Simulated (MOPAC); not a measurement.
**C7H6O2 (benzoic acid): AM1**

What is the vertical ionisation energy of C7H6O2 (benzoic acid) at AM1? 

Program for the calculation: MOPAC 23.2.5.

2 further runs of the same task are left out: 1 that didn't finish, 1 set aside as unsound or not needed.

## (1) The structure to begin with

The species is C7H6O2 (15 atoms), meant as a singlet with charge 0. SMILES: `O=C(O)c1ccccc1`. Geometry: optimised at AM1. This is one conformer, not always the lowest.

Bond lengths: O1–C2 1.237 Å, C2–O3 1.367 Å, C2–C4 1.467 Å, C4–C5 1.400 Å, C5–C6 1.394 Å, C6–C7 1.395 Å, C7–C8 1.396 Å, C4–C9 1.402 Å, C8–C9 1.393 Å, O3–H10 0.972 Å, C5–H11 1.102 Å, C6–H12 1.100 Å, C7–H13 1.101 Å, C8–H14 1.100 Å, C9–H15 1.102 Å. Some angles: O1–C2–O3 116.0°, O1–C2–C4 128.6°, O3–C2–C4 115.3°, C2–C4–C5 121.2°, C2–C4–C9 118.6°, C5–C4–C9 120.2°, C4–C5–C6 119.7°, C5–C6–C7 120.1°, C6–C7–C8 120.2°, C7–C8–C9 120.1°.

## (2) The harmonic vibrations at AM1

run.mop reads:

```
FORCE THERMO(298,398,100) AM1 AUX(PRECISION=9) THREADS=1
job C7H6O2

O      2.617066 +1    -0.806350 +1     1.268453 +1
C      2.018926 +1    -0.169571 +1     0.393316 +1
O      2.801820 +1     0.548895 +1    -0.466096 +1
C      0.575287 +1    -0.080174 +1     0.151165 +1
C      0.060551 +1     0.710779 +1    -0.883240 +1
C     -1.317311 +1     0.773813 +1    -1.084420 +1
C     -2.179641 +1     0.050705 +1    -0.259454 +1
C     -1.666631 +1    -0.738542 +1     0.770825 +1
C     -0.290788 +1    -0.806616 +1     0.980320 +1
H      3.734791 +1     0.425873 +1    -0.224400 +1
H      0.748940 +1     1.277516 +1    -1.530532 +1
H     -1.723458 +1     1.395264 +1    -1.896178 +1
H     -3.266939 +1     0.102688 +1    -0.421645 +1
H     -2.347507 +1    -1.308829 +1     1.419914 +1
H      0.128022 +1    -1.425275 +1     1.790773 +1
```

Launch:

```sh
$ mopac run.mop
```

run.out:

```text
MOPAC v23.2.5
AM1 CALCULATION RESULTS
[...]
           Empirical Formula: C7 H6 O2  =    15 atoms
      MOLECULAR POINT GROUP   :   Cs
[...]
 DIPOLE           X         Y         Z       TOTAL
 POINT-CHG.     2.491    -1.382     0.001     2.848
 HYBRID        -0.301     0.356    -0.000     0.466
 SUM            2.190    -1.026     0.000     2.418
          GRADIENT NORM =   0.33582
[...]
          ZERO POINT ENERGY      74.235 KCAL/MOL
[...]
 FREQUENCY            48.02         C  5 -- C  6         +11.1% (313.3%)      0.0%
[...]
 FREQUENCY           152.31         C  4 -- C  9         +12.2% (165.2%)      0.0%
[...]
 FREQUENCY          3181.22         C  7 -- H 13         +71.8% ( 85.8%)    100.0%
[...]
 FREQUENCY          3189.14         C  8 -- H 14         +47.9% ( 70.1%)    100.0%
[...]
 FREQUENCY          3197.19         C  6 -- H 12         +33.5% ( 58.5%)    100.0%
[...]
 FREQUENCY          3426.05         O  3 -- H 10         +99.6% ( 99.9%)     99.9%
[...]
   TEMP. (K)   PARTITION FUNCTION   H.O.F.    ENTHALPY  HEAT CAPACITY ENTROPY
                                   KCAL/MOL   CAL/MOLE    CAL/K/MOL  CAL/K/MOL
 298.00  VIB.     0.3724D+02                  2726.7012    20.7784    16.3387
         ROT.     0.4165D+06                   888.2803     2.9808    28.6944
         INT.     0.1551D+08                  3614.9815    23.7592    45.0330
         TRA.     0.1305D+28                  1480.4672     4.9680    40.3115
         TOT.                      -68.060    5095.4487    28.7272    85.3445
 298.00  VIB.     0.3724D+02                  2726.7012    20.7784    16.3387
         ROT.     0.4165D+06                   888.2803     2.9808    28.6944
[...]
           FORCE CONSTANT IN CARTESIAN COORDINATES (Millidynes/A)
    ATOM   CHEMICAL       X               Y               Z
   NUMBER   SYMBOL  FORCE CONSTANT  FORCE CONSTANT  FORCE CONSTANT
      1       O       17.348648        1.396068        0.372603
      2       C       19.909626       12.012721        2.705411
      3       O        7.830746       10.521459        0.425507
      4       C       13.100272       13.012490        2.489118
      5       C       12.220808       12.334165        2.400048
      6       C       12.199769       12.140101        2.343107
      7       C       12.176220       12.176313        2.395625
      8       C       12.137897       12.201406        2.339395
      9       C       12.197054       12.361183        2.391578
     10       H        3.527789        4.190143        0.157192
[...]
 * JOB ENDED NORMALLY *
[...]
```

Wall time 0.6 s (1 thread of Arm Neoverse N1, shared host).

## (3) The doublet cation: a single-point energy at AM1

job.mop reads:

```
AM1 DISP UHF CHARGE=1 1SCF THREADS=1 AUX(PRECISION=6)
C7H6O2, AM1

O      2.617066 1    -0.806350 1     1.268453 1
C      2.018926 1    -0.169571 1     0.393316 1
O      2.801820 1     0.548895 1    -0.466096 1
C      0.575287 1    -0.080174 1     0.151165 1
C      0.060551 1     0.710779 1    -0.883240 1
C     -1.317311 1     0.773813 1    -1.084420 1
C     -2.179641 1     0.050705 1    -0.259454 1
C     -1.666631 1    -0.738542 1     0.770825 1
C     -0.290788 1    -0.806616 1     0.980320 1
H      3.734791 1     0.425873 1    -0.224400 1
H      0.748940 1     1.277516 1    -1.530532 1
H     -1.723458 1     1.395264 1    -1.896178 1
H     -3.266939 1     0.102688 1    -0.421645 1
H     -2.347507 1    -1.308829 1     1.419914 1
H      0.128022 1    -1.425275 1     1.790773 1
```

Launch:

```sh
$ mopac job.mop
```

job.out (excerpt; [...] marks lines left out):

```text
MOPAC v23.2.5
AM1 CALCULATION RESULTS
[...]
           Empirical Formula: C7 H6 O2  =    15 atoms
      MOLECULAR POINT GROUP   :   Cs
[...]
     SCF FIELD WAS ACHIEVED
[...]
                              SUM =        152.97513 KCAL/MOL = FINAL HEAT OF FORMATION
          TOTAL ENERGY            =      -1610.24956 EV
          ELECTRONIC ENERGY       =      -6565.57985 EV
          CORE-CORE REPULSION     =       4955.33029 EV
          COSMO AREA              =        151.10 SQUARE ANGSTROMS
          COSMO VOLUME            =        144.38 CUBIC ANGSTROMS
          IONIZATION POTENTIAL    =         15.658166 EV
          ALPHA SOMO LUMO (EV)    =        -15.658 -6.543
          BETA  SOMO LUMO (EV)    =        -15.717 -9.084
          NO. OF ALPHA ELECTRONS  =         23
          NO. OF BETA  ELECTRONS  =         22
          MOLECULAR WEIGHT        =        122.1232         POINT GROUP:  Cs
[...]
                             CARTESIAN COORDINATES
   1    O        2.617066000    -0.806350000     1.268453000
[...]
              NET ATOMIC CHARGES AND DIPOLE CONTRIBUTIONS
  ATOM NO.   TYPE          CHARGE      No. of ELECS.   s-Pop       p-Pop
    1          O          -0.290649        6.2906     1.91768     4.37297
    2          C           0.332755        3.6672     1.20601     2.46124
    3          O          -0.306731        6.3067     1.85983     4.44690
    4          C          -0.148033        4.1480     1.19785     2.95019
    5          C           0.087281        3.9127     1.24564     2.66708
    6          C           0.027108        3.9729     1.24384     2.72906
    7          C          -0.158227        4.1582     1.23283     2.92540
    8          C           0.030136        3.9699     1.24345     2.72641
    9          C           0.081083        3.9189     1.24640     2.67252
   10          H           0.286052        0.7139     0.71395
   11          H           0.220410        0.7796     0.77959
   12          H           0.205659        0.7943     0.79434
[...]
 DIPOLE           X         Y         Z       TOTAL
 POINT-CHG.    -6.987     0.916    -1.798     7.272
 HYBRID         0.311    -0.032     0.070     0.320
 SUM           -6.676     0.884    -1.729     6.953
[...]
                    (S**2)  =    0.826295
[...]
 * JOB ENDED NORMALLY *
[...]
```

It took 0.06 s on 1 thread of Arm Neoverse N1, shared host.

## (4) Results

At AM1:

```
                                          quantity           value
                     run 2, AM1: heat of formation  -68.1 kcal/mol
            run 2, AM1: lowest harmonic wavenumber         48 cm⁻¹
           run 2, AM1: highest harmonic wavenumber       3426 cm⁻¹
                     run 2, AM1: zero-point energy    310.6 kJ/mol
                      doublet cation: total energy    -59.17558 Eh
        doublet cation: HOMO energy (over α and β)       -15.66 eV
        doublet cation: LUMO energy (over α and β)        -9.08 eV
                 doublet cation: heat of formation  153.0 kcal/mol
                              doublet cation: ⟨S²⟩           0.826
vertical ionisation energy (to the doublet cation)        9.585 eV
```

What this shows: Removing an electron at fixed nuclei costs 9.58 eV (925 kJ/mol). All 39 modes (run 2, AM1) are real, so the shape is a minimum at this level.
